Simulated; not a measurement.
# Cu3H: what a guessed cell relaxes into, part 2 of 3

The task: take a trial cell of Cu3H to zero force and stress.

DFT PBE, scalar-relativistic, plane waves, PAW.

**3. Coarse relaxation**

The input, input.yaml:

```yaml
crystal:
  lattice:
    - [4.56548291, 0.0, 0.0]
    - [0.0, 4.56548291, 0.0]
    - [0.0, 0.0, 4.56548291]
  atoms:
    - { symbol: Cu, position: [0.25, 0.0, 0.5] }
    - { symbol: Cu, position: [0.5, 0.75, 0.0] }
    - { symbol: Cu, position: [0.75, 0.0, 0.5] }
    - { symbol: Cu, position: [0.5, 0.25, 0.0] }
    - { symbol: Cu, position: [0.0, 0.5, 0.75] }
    - { symbol: Cu, position: [0.0, 0.5, 0.25] }
    - { symbol: H, position: [0.0, 0.0, 0.0] }
    - { symbol: H, position: [0.5, 0.5, 0.5] }
basis:
  ecutwfc: 420
kpoints:
  mp_grid: { grid: [4, 4, 4] }
hamiltonian:
  xc: pbe
scf:
  occupations: { method: gaussian, width: 0.1 }
  lower_state_search: "off"
output:
  forces: true
  stress: true
  eigenvalues: true
relax:
  adjacent_minimum: "off"
  f_tol: 0.04
  max_steps: 70
  cell: { stress_tol: 0.4 }
```

Command:

```
dft run input.yaml --threads 1 --pin off --max-ram 2048MiB --backend cpu --events-out ev --progress --plain --runs-dir out
```

What it wrote:

```text
Warning: RAYON_NUM_THREADS=1 ignored (pool sized by the plan → 1); use --threads N
Engine: dft, aarch64-unknown-linux-gnu
Pseudopotentials: kind: paw
Pseudopotential: Cu, paw, valence charge 19, recommended cutoff 420 eV (normal), Cu.paw
Pseudopotential: H, paw, valence charge 1, recommended cutoff 420 eV (normal), H.paw
Functional definition: PBE
  parameter kappa = 0.804
  parameter beta = 0.06672455060314922
  exchange = pbe_x(kappa = kappa, mu = beta*pi^2/3)
  correlation = pbe_c(beta = beta)
Crystal: 8 atoms, lattice volume = 95.161 Å³
Basis set: ecut = 420 eV, 1863 PW (Γ), exchange–correlation on 64×64×64 points (8 copies of the dense FFT grid, shifted against one another)
Bands: 70, of which v1, the nominal top of the filled ones, is band 58 counted from 1 (57 counted from 0)
Symmetry: 48 space group operations
Space group: Pm-3n (ITA 223), of the structure as read, at distance tolerance 4.6e-5 Å
k-points: 10 of 64
Non-local potential: Cu, projectors of the file, l = 0: 3, l = 1: 2, l = 2: 3, l = 3: 1
Non-local potential: H, projectors of the file, l = 0: 2, l = 1: 1
PAW form: soft (Blöchl's): semilocal exchange-correlation on the pseudo side does not see the compensation charge
PAW one-centre angular grid: Cu, 590 points (default); XC on 64 Gauss nodes
PAW one-centre angular grid: H, 110 points (default); XC on 64 Gauss nodes
Initial density: superposition of atomic densities (neutral atoms: chi_scale 0, normalization atom), corrected by the library's trained network
Initial wavefunctions: pseudopotential atomic-orbital guess
Functional: x = pbe(κ = 0.804, μ = 0.2195149727645171), c = pbe(β = 0.06672455060314922)
SCF iter   1: F=—  HF=-39777.435993 eV  |F-HF|=—  |Δ(HF+E_count)|=         —  Δρ=2.01e-3  dr2=2.93e-3  ethr=1.77e-3  ⟨swp⟩=5.9  Hψ=2400  notcnv=0  defer=19
preconditioner: auto → Resta (q_TF=auto, 2.820 Å⁻¹)  ε∞=15.4  [insulator: Δε(μ)=0.167 eV  Ē_g=8.266 eV  σ=0.100 eV  W_gap=0.75  n_scr=32 (ndim 8)  ℏωp=31.4 eV  f_vac=0.000  D(μ)=2.32/eV (n_scr^D=18)  ε∞_Penn≈15.4]
SCF iter   2: F=—  HF=-39777.436618 eV  |F-HF|=—  |Δ(HF+E_count)|=   6.25e-4  Δρ=1.25e-3  dr2=1.36e-3  ethr=2.53e-6  ⟨swp⟩=1.7  Hψ=986  notcnv=0  defer=20
SCF iter   3: F=—  HF=-39777.436667 eV  |F-HF|=—  |Δ(HF+E_count)|=   4.92e-5  Δρ=3.07e-4  dr2=6.73e-5  ethr=1.18e-6  ⟨swp⟩=2.0  Hψ=851  notcnv=0  defer=20
SCF iter   4: F=—  HF=-39777.436650 eV  |F-HF|=—  |Δ(HF+E_count)|=   1.70e-5  Δρ=1.63e-4  dr2=1.60e-5  ethr=5.80e-8  ⟨swp⟩=2.4  Hψ=1113  notcnv=0  defer=20
SCF iter   5: F=—  HF=-39777.436650 eV  |F-HF|=—  |Δ(HF+E_count)|=   4.81e-7  Δρ=3.19e-5  dr2=8.43e-7  ethr=1.38e-8  ⟨swp⟩=2.2  Hψ=938  notcnv=0  defer=20
SCF iter   6: F=-39777.436651 eV  HF=-39777.436651 eV  |F-HF|=2.89e-8  |Δ(HF+E_count)|=   2.60e-7  Δρ=1.13e-5  dr2=7.41e-8  ethr=8.62e-11  ⟨swp⟩=7.5  Hψ=3360  notcnv=0
SCF 1 converged in 6 iterations: F = -39777.436651 eV  dr2 = 7.41e-8
relax step   1: F+E_penalty+E_count = -39777.43665072 eV  Δ(F+E_penalty+E_count) = +0.000e0 eV  max|allowed force component| = 2.342e-17 eV/Å  Δτ_max = 0.0000 Å  P = -6.430 GPa  Ω = 95.161 Å³  (6 SCF iters, dr2 threshold 1.00e-7 eV, accepted)
Crystal: 8 atoms, lattice volume = 91.009 Å³
Basis set: ecut = 420 eV, 1791 PW (Γ), exchange–correlation on 64×64×64 points (8 copies of the dense FFT grid, shifted against one another)
Initial density: handed on by an earlier stage of this run
Initial wavefunctions: those handed on with the density
iter 1 solved again at ethr=9.94e-5 eV; its pass at ethr=3.10e-3 eV (dr2=1.15e-1 eV) is discarded
SCF iter   1: F=—  HF=-39777.582564 eV  |F-HF|=—  |Δ(HF+E_count)|=         —  Δρ=1.39e-2  dr2=1.16e-1  ethr=9.94e-5  ⟨swp⟩=1.9  Hψ=2702  notcnv=0
preconditioner: auto → Resta (q_TF=auto, 2.841 Å⁻¹)  ε∞=15.4  [insulator: Δε(μ)=0.128 eV  Ē_g=8.470 eV  σ=0.100 eV  W_gap=0.63  n_scr=32 (ndim 8)  ℏωp=32.1 eV  f_vac=0.000  D(μ)=2.86/eV (n_scr^D=18)  ε∞_Penn≈15.4]
SCF iter   2: F=—  HF=-39777.562747 eV  |F-HF|=—  |Δ(HF+E_count)|=   1.98e-2  Δρ=2.83e-3  dr2=7.29e-3  ethr=9.94e-5  ⟨swp⟩=2.0  Hψ=1059  notcnv=0
SCF iter   3: F=—  HF=-39777.560032 eV  |F-HF|=—  |Δ(HF+E_count)|=   2.71e-3  Δρ=1.83e-3  dr2=3.00e-3  ethr=6.29e-6  ⟨swp⟩=2.0  Hψ=1020  notcnv=0
SCF iter   4: F=—  HF=-39777.559561 eV  |F-HF|=—  |Δ(HF+E_count)|=   4.72e-4  Δρ=3.91e-4  dr2=8.02e-5  ethr=2.59e-6  ⟨swp⟩=2.2  Hψ=946  notcnv=0
SCF iter   5: F=—  HF=-39777.559709 eV  |F-HF|=—  |Δ(HF+E_count)|=   1.48e-4  Δρ=5.80e-5  dr2=2.61e-6  ethr=6.92e-8  ⟨swp⟩=2.0  Hψ=1271  notcnv=0
SCF iter   6: F=-39777.559710 eV  HF=-39777.559710 eV  |F-HF|=8.32e-9  |Δ(HF+E_count)|=   1.16e-6  Δρ=1.89e-5  dr2=2.71e-7  ethr=6.90e-10  ⟨swp⟩=5.0  Hψ=2551  notcnv=0
SCF 2 converged in 6 iterations: F = -39777.559710 eV  dr2 = 2.71e-7
relax step   2: F+E_penalty+E_count = -39777.55970991 eV  Δ(F+E_penalty+E_count) = -1.231e-1 eV  max|allowed force component| = 7.662e-17 eV/Å  Δτ_max = 0.0000 Å  P = -2.660 GPa  Ω = 91.009 Å³  energy of the carried Pulay correction = +2.998e-3 eV  (6 SCF iters, dr2 threshold 8.00e-7 eV, accepted)
Crystal: 8 atoms, lattice volume = 88.292 Å³
Basis set: ecut = 420 eV, 1743 PW (Γ), exchange–correlation on 64×64×64 points (8 copies of the dense FFT grid, shifted against one another)
iter 1 solved again at ethr=4.53e-5 eV; its pass at ethr=3.10e-3 eV (dr2=5.25e-2 eV) is discarded
SCF iter   1: F=—  HF=-39777.591852 eV  |F-HF|=—  |Δ(HF+E_count)|=         —  Δρ=9.51e-3  dr2=5.28e-2  ethr=4.53e-5  ⟨swp⟩=1.3  Hψ=2690  notcnv=0
preconditioner: auto → Resta (q_TF=auto, 2.855 Å⁻¹)  ε∞=15.0  [insulator: Δε(μ)=0.130 eV  Ē_g=8.700 eV  σ=0.100 eV  W_gap=0.63  n_scr=32 (ndim 8)  ℏωp=32.6 eV  f_vac=0.000  D(μ)=2.65/eV (n_scr^D=18)  ε∞_Penn≈15.0]
SCF iter   2: F=—  HF=-39777.582711 eV  |F-HF|=—  |Δ(HF+E_count)|=   9.14e-3  Δρ=1.93e-3  dr2=3.31e-3  ethr=4.53e-5  ⟨swp⟩=2.6  Hψ=1035  notcnv=0
SCF iter   3: F=—  HF=-39777.581435 eV  |F-HF|=—  |Δ(HF+E_count)|=   1.28e-3  Δρ=1.27e-3  dr2=1.40e-3  ethr=2.85e-6  ⟨swp⟩=2.3  Hψ=1030  notcnv=0
SCF iter   4: F=—  HF=-39777.581221 eV  |F-HF|=—  |Δ(HF+E_count)|=   2.13e-4  Δρ=2.80e-4  dr2=3.82e-5  ethr=1.21e-6  ⟨swp⟩=2.1  Hψ=926  notcnv=0
SCF iter   5: F=—  HF=-39777.581334 eV  |F-HF|=—  |Δ(HF+E_count)|=   1.13e-4  Δρ=4.15e-5  dr2=1.42e-6  ethr=3.30e-8  ⟨swp⟩=2.0  Hψ=1274  notcnv=0
SCF iter   6: F=-39777.581334 eV  HF=-39777.581334 eV  |F-HF|=6.04e-10  |Δ(HF+E_count)|=   4.76e-7  Δρ=1.26e-5  dr2=1.16e-7  ethr=6.90e-10  ⟨swp⟩=5.0  Hψ=2466  notcnv=0
SCF 3 converged in 6 iterations: F = -39777.581334 eV  dr2 = 1.16e-7
relax step   3: F+E_penalty+E_count = -39777.58133447 eV  Δ(F+E_penalty+E_count) = -2.162e-2 eV  max|allowed force component| = 4.568e-17 eV/Å  Δτ_max = 0.0000 Å  P = +0.445 GPa  Ω = 88.292 Å³  energy of the carried Pulay correction = +5.035e-3 eV  (6 SCF iters, dr2 threshold 8.00e-7 eV, accepted)
Crystal: 8 atoms, lattice volume = 88.671 Å³
iter 1 solved again at ethr=9.74e-7 eV; its pass at ethr=3.10e-3 eV (dr2=1.13e-3 eV) is discarded
SCF iter   1: F=—  HF=-39777.581729 eV  |F-HF|=—  |Δ(HF+E_count)|=         —  Δρ=1.34e-3  dr2=1.05e-3  ethr=9.74e-7  ⟨swp⟩=2.1  Hψ=2356  notcnv=0
preconditioner: auto → Resta (q_TF=auto, 2.853 Å⁻¹)  ε∞=14.9  [insulator: Δε(μ)=0.152 eV  Ē_g=8.735 eV  σ=0.100 eV  W_gap=0.70  n_scr=32 (ndim 8)  ℏωp=32.5 eV  f_vac=0.000  D(μ)=2.30/eV (n_scr^D=18)  ε∞_Penn≈14.9]
SCF iter   2: F=—  HF=-39777.581564 eV  |F-HF|=—  |Δ(HF+E_count)|=   1.65e-4  Δρ=2.61e-4  dr2=6.13e-5  ethr=9.07e-7  ⟨swp⟩=2.6  Hψ=1040  notcnv=0
SCF iter   3: F=—  HF=-39777.581546 eV  |F-HF|=—  |Δ(HF+E_count)|=   1.83e-5  Δρ=1.76e-4  dr2=2.70e-5  ethr=5.28e-8  ⟨swp⟩=2.3  Hψ=1022  notcnv=0
SCF iter   4: F=—  HF=-39777.581542 eV  |F-HF|=—  |Δ(HF+E_count)|=   3.79e-6  Δρ=4.04e-5  dr2=7.11e-7  ethr=2.33e-8  ⟨swp⟩=2.1  Hψ=951  notcnv=0
iter 5 did not close the SCF: its close was put off for the readings that it lacked (scf_convergence_deferred on its scf_iter line)
SCF iter   5: F=-39777.581543 eV  HF=-39777.581543 eV  |F-HF|=2.55e-10  |Δ(HF+E_count)|=   1.26e-6  Δρ=6.18e-6  dr2=3.62e-8  ethr=6.13e-10  ⟨swp⟩=2.0  Hψ=1280  notcnv=0
SCF iter   6: F=-39777.581543 eV  HF=-39777.581543 eV  |F-HF|=4.37e-11  |Δ(HF+E_count)|=   6.05e-9  Δρ=1.51e-6  dr2=1.77e-9  ethr=3.12e-11  ⟨swp⟩=2.2  Hψ=1777  notcnv=0
SCF 4 converged in 6 iterations: F = -39777.581543 eV  dr2 = 1.77e-9
relax step   4: F+E_penalty+E_count = -39777.58154349 eV  Δ(F+E_penalty+E_count) = -2.090e-4 eV  max|allowed force component| = 2.660e-17 eV/Å  Δτ_max = 0.0000 Å  P = -0.023 GPa  Ω = 88.671 Å³  energy of the carried Pulay correction = +4.747e-3 eV  (6 SCF iters, dr2 threshold 4.95e-7 eV, accepted)
Basis set: ecut = 420 eV, 1743 PW (Γ), exchange–correlation on 60×60×60 points (8 copies of the dense FFT grid, shifted against one another)
Initial wavefunctions: pseudopotential atomic-orbital guess (no wavefunctions were taken with the density)
iter 1 solved again at ethr=1.34e-8 eV; its pass at ethr=3.10e-3 eV (dr2=1.56e-5 eV) is discarded
SCF iter   1: F=—  HF=-39777.576202 eV  |F-HF|=—  |Δ(HF+E_count)|=         —  Δρ=1.97e-4  dr2=4.74e-6  ethr=1.34e-8  ⟨swp⟩=3.1  Hψ=4286  notcnv=0
preconditioner: auto → Resta (q_TF=auto, 2.853 Å⁻¹)  ε∞=14.9  [insulator: Δε(μ)=0.149 eV  Ē_g=8.728 eV  σ=0.100 eV  W_gap=0.69  n_scr=32 (ndim 8)  ℏωp=32.5 eV  f_vac=0.000  D(μ)=2.35/eV (n_scr^D=18)  ε∞_Penn≈14.9]
SCF iter   2: F=—  HF=-39777.576100 eV  |F-HF|=—  |Δ(HF+E_count)|=   1.03e-4  Δρ=1.61e-4  dr2=1.12e-5  ethr=4.09e-9  ⟨swp⟩=2.0  Hψ=1281  notcnv=0
SCF iter   3: F=—  HF=-39777.576102 eV  |F-HF|=—  |Δ(HF+E_count)|=   1.89e-6  Δρ=4.50e-5  dr2=5.74e-7  ethr=4.09e-9  ⟨swp⟩=2.0  Hψ=950  notcnv=0
SCF iter   4: F=—  HF=-39777.576102 eV  |F-HF|=—  |Δ(HF+E_count)|=   1.17e-7  Δρ=4.07e-6  dr2=3.90e-9  ethr=4.95e-10  ⟨swp⟩=2.1  Hψ=1098  notcnv=0
iter 5 did not close the SCF: its close was put off for the readings that it lacked (scf_convergence_deferred on its scf_iter line)
SCF iter   5: F=-39777.576102 eV  HF=-39777.576102 eV  |F-HF|=8.59e-10  |Δ(HF+E_count)|=   4.68e-8  Δρ=8.96e-7  dr2=2.36e-10  ethr=3.36e-12  ⟨swp⟩=2.0  Hψ=1282  notcnv=0
SCF iter   6: F=-39777.576102 eV  HF=-39777.576102 eV  |F-HF|=7.28e-12  |Δ(HF+E_count)|=   1.38e-9  Δρ=2.74e-7  dr2=5.23e-11  ethr=1.00e-12  ⟨swp⟩=1.9  Hψ=2335  notcnv=0
SCF 5 converged in 6 iterations: F = -39777.576102 eV  dr2 = 5.23e-11
relax step   5: F+E_penalty+E_count = -39777.57610156 eV  Δ(F+E_penalty+E_count) = +5.442e-3 eV  max|allowed force component| = 8.356e-17 eV/Å  Δτ_max = 0.0000 Å  P = -0.000 GPa  Ω = 88.671 Å³  stress off target by 1.06e-4 GPa  SCF on the basis re-selected at this cell (its energy is not comparable with the rows above)  (6 SCF iters)
basis re-selected at this cell: Δ(F+E_penalty+E_count) = +5.442e-3 eV, ΔP = +0.023 GPa vs the last step (what re-selecting the basis moved, of the pressure what is left beyond the Pulay correction that the steps carried, after the strain that the cell walked since its last selection, with what the two solves' SCF thresholds leave and, on support functions, any second-order correction that the steps lacked; it is no measure of the basis error at this ecutwfc). The dense FFT grid was sized anew with the basis: this SCF ran on 30×30×30 points, the steps before it on 32×32×32, so part of this shift can come from that change (see relax.cell in the input reference). This SCF's stress stands 1.06e-4 GPa from its target on what of the cell is left free (relax.cell.stress_tol is 4.00e-1 GPa) and its largest allowed force component is 8.36e-17 eV/Å (relax.f_tol is 4.00e-2 eV/Å): within both
SCF converged after 6 iterations
Free energy (F): -39777.576102 eV
Harris-Foulkes:  -39777.576102 eV  (|F-HF|=7.28e-12)
Internal energy: -39777.564362 eV  (E = F + TS)
E sigma→0 (E₀):  -39777.570232 eV
Entropy (-TS):   -0.011740 eV (-1.467 meV/atom)
Fermi energy:    13.092079 eV
--- Per-component energies (eV) ---
  E_band       = -2530.821922
  E_kinetic    = 1819.805244
  E_local      = -27660.115626  (includes V_loc(G=0)·N_el)
  E_nonlocal   = 2359.575611
  E_hartree    = 12199.223581
  E_xc         = -548.512796
  E_vxc        = -707.641739  (∫ρ·V_xc dr)
  E_paw        = -9993.677890  (= ΣΔE_a)
  E_vpaw       = -2740.891126  (= ΣTr[D̂ρ^β])
  E_aug_tail   = -0.000065  (compensation charges beyond the density's cutoff)
  E_ewald      = -17953.862421
  E_smearing   = -0.011740  (= −TS)
  E_closure    = 0.000000  (closes the sum)
  Σ components = -39777.576102   (vs F -39777.576102, Δ=0.00e0)
--- Forces (eV/Å), atoms counted from 1 ---
  atom   1  Cu    -0.00000000     0.00000000     0.00000000
  atom   2  Cu    -0.00000000     0.00000000     0.00000000
  atom   3  Cu     0.00000000    -0.00000000    -0.00000000
  atom   4  Cu     0.00000000    -0.00000000    -0.00000000
  atom   5  Cu     0.00000000    -0.00000000     0.00000000
  atom   6  Cu    -0.00000000     0.00000000    -0.00000000
  atom   7  H      0.00000000    -0.00000000    -0.00000000
  atom   8  H     -0.00000000    -0.00000000     0.00000000
  max |Σ_I F_I| component: 3.47e-17 eV/Å
--- Stress (GPa, compression-positive) ---
       -0.000106      -0.000000       0.000000
       -0.000000      -0.000106       0.000000
        0.000000       0.000000      -0.000106
  P = ⅓ Tr σ = -0.0001 GPa (-0.001 kbar)
--- Band table (eV; the first three rows and the last of 10) ---
  k-point 0: bands = ["-99.2481", "-99.2429", "-99.2429", "-99.2147", "-99.2147", "-99.2147", "-56.8583", "-56.8583", "-56.8444", "-56.6018", "-56.6018", "-56.6018", "-56.5832", "-56.5832", "-56.5832", "-56.5505", "-56.5505", "-56.5505", "-56.5467", "-56.5467", "-56.5467", "-56.5377", "-56.5377", "-56.5377", "3.9471", "7.8761", "8.4194", "8.4194", "8.9774", "9.0313", "9.0313", "9.0313", "9.7487", "9.7487", "9.7487", "9.9579", "10.3072", "10.3072", "10.3122", "10.3122", "10.3122", "10.6199", "10.6199", "10.6199", "11.1994", "11.1994", "11.1994", "11.4573", "11.4573", "11.5649", "11.5649", "11.5649", "11.5723", "11.5723", "11.5723", "12.8014", "13.6024", "13.6024", "13.9401", "13.9401", "13.9401", "14.8802", "20.1093", "20.1093", "21.1509", "21.1509", "21.1509", "21.9387", "21.9387", "21.9387"]
  k-point 1: bands = ["-99.2466", "-99.2435", "-99.2395", "-99.2190", "-99.2147", "-99.2147", "-56.8571", "-56.8516", "-56.8159", "-56.6388", "-56.6017", "-56.6017", "-56.5820", "-56.5820", "-56.5783", "-56.5553", "-56.5535", "-56.5535", "-56.5454", "-56.5435", "-56.5435", "-56.5393", "-56.5393", "-56.5390", "4.4222", "7.3787", "8.2358", "8.5598", "9.1148", "9.1148", "9.1196", "9.2985", "9.5078", "9.8158", "9.8158", "9.9664", "10.0158", "10.0158", "10.0316", "10.2967", "10.4785", "10.4936", "10.7766", "10.7766", "11.1127", "11.1990", "11.1990", "11.3209", "11.3531", "11.5533", "11.5533", "11.6345", "11.6551", "11.6746", "11.6746", "11.7091", "13.0367", "13.6096", "14.1675", "14.1675", "14.8025", "16.4593", "18.6034", "18.6034", "18.8900", "19.4781", "21.6790", "21.7476", "22.7600", "22.7600"]
  k-point 2: bands = ["-99.2448", "-99.2448", "-99.2295", "-99.2295", "-99.2147", "-99.2147", "-56.8541", "-56.8541", "-56.7279", "-56.7279", "-56.6017", "-56.6017", "-56.5808", "-56.5808", "-56.5667", "-56.5667", "-56.5544", "-56.5544", "-56.5439", "-56.5439", "-56.5422", "-56.5422", "-56.5392", "-56.5392", "5.7533", "5.7533", "8.3405", "8.3405", "9.2260", "9.2260", "9.3608", "9.3608", "9.6644", "9.6644", "9.9983", "9.9983", "10.1935", "10.1935", "10.1945", "10.1945", "10.3828", "10.3828", "10.5433", "10.5433", "10.9623", "10.9623", "11.1956", "11.1956", "11.2556", "11.2556", "11.5485", "11.5485", "11.6821", "11.6821", "11.8930", "11.8930", "13.1860", "13.1860", "14.5377", "14.5377", "15.5928", "15.5928", "17.2039", "17.2039", "19.8821", "19.8821", "23.0331", "23.0331", "23.1597", "23.1597"]
  k-point 9: bands = ["-99.2297", "-99.2297", "-99.2297", "-99.2297", "-99.2297", "-99.2297", "-56.7286", "-56.7286", "-56.7286", "-56.7286", "-56.7286", "-56.7286", "-56.5727", "-56.5727", "-56.5542", "-56.5542", "-56.5542", "-56.5542", "-56.5542", "-56.5542", "-56.5455", "-56.5455", "-56.5455", "-56.5455", "7.6334", "7.6334", "8.9636", "8.9636", "8.9636", "8.9636", "8.9636", "8.9636", "9.9833", "9.9833", "9.9833", "9.9833", "9.9833", "9.9833", "10.3539", "10.3539", "10.3539", "10.3539", "10.3539", "10.3539", "10.4628", "10.4628", "10.4628", "10.4628", "11.2530", "11.2530", "11.2530", "11.2530", "11.2530", "11.2530", "11.9790", "11.9790", "12.5660", "12.5660", "12.5660", "12.5660", "12.5660", "12.5660", "20.3453", "20.3453", "26.2758", "26.2758", "26.2758", "26.2758", "26.8001", "26.8001"]
--- Relaxed structure (4 steps of the walk, 4 accepted, 1 SCFs on fresh bases) ---
  F+E_penalty+E_count = -39777.57610156 eV   max|allowed force component| = 8.356e-17 eV/Å   (the final SCF, on the basis selected at the relaxed cell)
  cell:  # Å, volume = 88.6709 Å³
    - [4.4592342866438734, -8.66668474974256e-34, -6.419766481290786e-34]
    - [-1.6370404527291505e-33, 4.4592342866438734, 3.851859888774472e-34]
    - [-7.703719777548943e-34, 3.851859888774472e-34, 4.459234286643873]
  atoms:
    - { symbol: Cu, position: [0.25, 9.107036357624838e-35, 0.5] }
    - { symbol: Cu, position: [0.5, 0.75, -2.7463921464490153e-37] }
    - { symbol: Cu, position: [0.75, 8.403959968133897e-35, 0.5] }
    - { symbol: Cu, position: [0.5, 0.25, -7.305403109554308e-36] }
    - { symbol: Cu, position: [1.0699943802565254e-34, 0.5, 0.7500000000000001] }
    - { symbol: Cu, position: [1.1578789289428928e-34, 0.5, 0.25] }
    - { symbol: H, position: [-1.7423111777072376e-34, -1.11064098402397e-34, 4.998433706537156e-36] }
    - { symbol: H, position: [0.5, 0.5, 0.5] }
```

Wall time 18 s (1 thread of Arm Neoverse V2, shared host); peak memory 0.37 GiB.

The steps of the relaxation:

| step | energy from step 1 (eV/cell) | largest force component (eV/Å) | pressure (GPa) | volume (Å³) |
| --- | --- | --- | --- | --- |
| 1 | 0.0000 | 0.0000 | -6.43 | 95.16 |
| 2 | -0.1231 | 0.0000 | -2.66 | 91.01 |
| 3 | -0.1447 | 0.0000 | 0.44 | 88.29 |
| 4 | -0.1449 | 0.0000 | -0.02 | 88.67 |
| 5 | -0.1395 | 0.0000 | 0.00 | 88.67 |

Step 1 is the start. Step 5 repeats the geometry before it on a plane-wave basis chosen anew for that cell, so its energy need not be comparable with the rows above.

|  | before | after | change |
| --- | --- | --- | --- |
| a (Å) | 4.565 | 4.459 | -2.3 % |
| b (Å) | 4.565 | 4.459 | -2.3 % |
| c (Å) | 4.565 | 4.459 | -2.3 % |
| volume (Å³/atom) | 11.90 | 11.08 | -6.8 % |
| shortest distance (Å) | 2.283 | 2.230 | -2.3 % |
| space group (0.01 Å) | Pm-3n | Pm-3n | same |

Forces and stress were held to the start's 48 operations: a distortion of lower symmetry was not tested.

(Continued in part 3 of 3.)
